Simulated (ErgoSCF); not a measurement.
# One shape, several levels: FIn (InF)

We compute a comparison of 4 runs (HF/STO-3G, HF/3-21G, BLYP/3-21G, BP86/3-21G) of FIn (InF). 

The calculation is run with ErgoSCF 3.8.

### Step 1. The system as given

FIn: 2 atoms, total charge 0, spin state singlet. As SMILES, `[F][In]`. The shape comes from GFN2-xTB, which is rough for such elements, and wasn't checked as a minimum.

Bond lengths: F1–In2 2.025 Å.

### Step 2. A single-point energy at HF/STO-3G (run 1)

ergo.in

```
# FIn, HF
set_nthreads(1)
molecule_inline Angstrom
F      0.000000     0.000000     0.000000
In     0.000000     0.000000     2.025490
EOF
scf.output_mulliken_pop = 1
tmpdir = "."
scf.max_number_of_iterations = 120
basis = "STO-3G"
scf.use_diagonalization = 1
run "HF"
```

The basis set STO-3G is read from a file made from the Basis Set Exchange's data (not shown).

On the command line:

```
ergo ergo.in
```

Log:

```text
INMA ERGO version 3.8
[... 16 lines left out ...]
INSC nuclearEnergy, energy_2el, energy = 115.215157, 2053.431838, -5987.430143
[... 12 lines left out ...]
INSC nuclearEnergy, energy_2el, energy = 115.215157, 2348.801550, -5780.824547
[... 13 lines left out ...]
INSC nuclearEnergy, energy_2el, energy = 115.215157, 2348.416698, -5780.872456
[... 13 lines left out ...]
INSC nuclearEnergy, energy_2el, energy = 115.215157, 2348.376053, -5780.873040
[... 13 lines left out ...]
INSC nuclearEnergy, energy_2el, energy = 115.215157, 2348.380882, -5780.873041
[... 13 lines left out ...]
INSC nuclearEnergy, energy_2el, energy = 115.215157, 2348.380848, -5780.873041
[... 9 lines left out ...]
RESC CONVERGED after  12 iterations.
[... 2 lines left out ...]
INSC SCF: dipole_moment_x [atomic units] =       0.00000000
[... 1 line left out ...]
INSC SCF: dipole_moment_z [atomic units] =       0.40062716
[... 3 lines left out ...]
INSC Sum of Mulliken atomic charges:      -0.0000000
```

Wall time 3.3 s (1 thread of Arm Neoverse V1, shared host); peak memory 0.26 GiB.

### Step 3. A single-point energy at HF/3-21G (run 2)

ergo.in

```
set_nthreads(1)
basis = "3-21G"
scf.output_mulliken_pop = 1
scf.use_diagonalization = 1
tmpdir = "."
scf.max_number_of_iterations = 120
molecule_inline Angstrom
F  0.000000 0.000000 0.000000
In 0.000000 0.000000 2.025490
EOF
run "HF"
```

The basis set 3-21G is read from a file made from the Basis Set Exchange's data (not shown).

On the command line:

```
ergo < ergo.in
```

Log:

```text
INMA ERGO version 3.8
[... 28 lines left out ...]
INSC nuclearEnergy, energy_2el, energy = 115.215157, 2172.201297, -5761.280546
[... 23 lines left out ...]
INSC nuclearEnergy, energy_2el, energy = 115.215157, 2350.925721, -5813.389464
[... 22 lines left out ...]
INSC nuclearEnergy, energy_2el, energy = 115.215157, 2336.182672, -5813.682902
[... 20 lines left out ...]
INSC nuclearEnergy, energy_2el, energy = 115.215157, 2335.320366, -5813.684334
[... 20 lines left out ...]
INSC nuclearEnergy, energy_2el, energy = 115.215157, 2335.323734, -5813.684336
[... 10 lines left out ...]
RESC FINAL ENERGY:      -5813.68433616655
[... 3 lines left out ...]
INSC SCF: dipole_moment_z [atomic units] =       0.92957563
[... 3 lines left out ...]
INSC Sum of Mulliken atomic charges:      -0.0000000
```

Run time: 5.1 s. Hardware: 1 thread of Arm Neoverse V1, shared host; peak memory 0.26 GiB.

Run 3 isn't shown in full; the table further down has it.

### Step 4. A single-point energy at BP86/3-21G (run 4)

input.xyz

```xyz
2

F      0.000000     0.000000     0.000000
In     0.000000     0.000000     2.025490
```

run.inp

```
set_nthreads("env")
molecule "input.xyz"
basis = "3-21G"
XC.angint = 41
scf.use_diagonalization = 1
XC.sparse_mode = 0
scf.max_number_of_iterations = 120
XC.radint = 1e-11
scf.output_mulliken_pop = 1
tmpdir = "."
run "BP86"
```

The basis set 3-21G is read from a file made from the Basis Set Exchange's data (not shown).

On the command line:

```
ergo run.inp
```

Log:

```text
INMA ERGO version 3.8
[... 52 lines left out ...]
INSC nuclearEnergy, energy_2el, energy = 115.215157, 2370.553516, -5807.684329
[... 43 lines left out ...]
INSC nuclearEnergy, energy_2el, energy = 115.215157, 2328.829332, -5814.467772
[... 45 lines left out ...]
INSC nuclearEnergy, energy_2el, energy = 115.215157, 2334.312875, -5817.048729
[... 42 lines left out ...]
INSC nuclearEnergy, energy_2el, energy = 115.215157, 2333.661462, -5817.049178
[... 45 lines left out ...]
INSC nuclearEnergy, energy_2el, energy = 115.215157, 2333.662784, -5817.049188
[... 40 lines left out ...]
INSC nuclearEnergy, energy_2el, energy = 115.215157, 2333.665551, -5817.049188
[... 7 lines left out ...]
INSC SCF: dipole_moment_z [atomic units] =       0.54337051
[... 3 lines left out ...]
INSC Sum of Mulliken atomic charges:       0.0000000
```

Run time: 6.9 s. Hardware: 1 thread of Arm Neoverse V1, shared host; peak memory 0.26 GiB.

### Step 5. Overview of the runs

```tsv
run	level	SCF iteration cap	integration grid	radint	energy (Eh)	dipole moment (D)	wall time
1	HF/STO-3G	120	–	–	-5780.873041	1.02	3.3 s
2	HF/3-21G	120	–	–	-5813.684336	2.36	5.1 s
3	BLYP/3-21G	100	HiCu	–	-5816.568350	1.42	11 s
4	BP86/3-21G	120	Turbo	1e-11	-5817.049188	1.38	6.9 s
```

### Step 6. Outcome

| quantity | value |
| --- | --- |
| run 4: total energy | -5817.04919 Eh |
| run 4: dipole moment | 1.38 D |

**Reading.** The dipole moment runs from 1.02 D (HF/STO-3G) to 2.36 D (HF/3-21G). Totals of different functionals can't be ranked against each other. All runs together took 27 s, the longest 11 s.
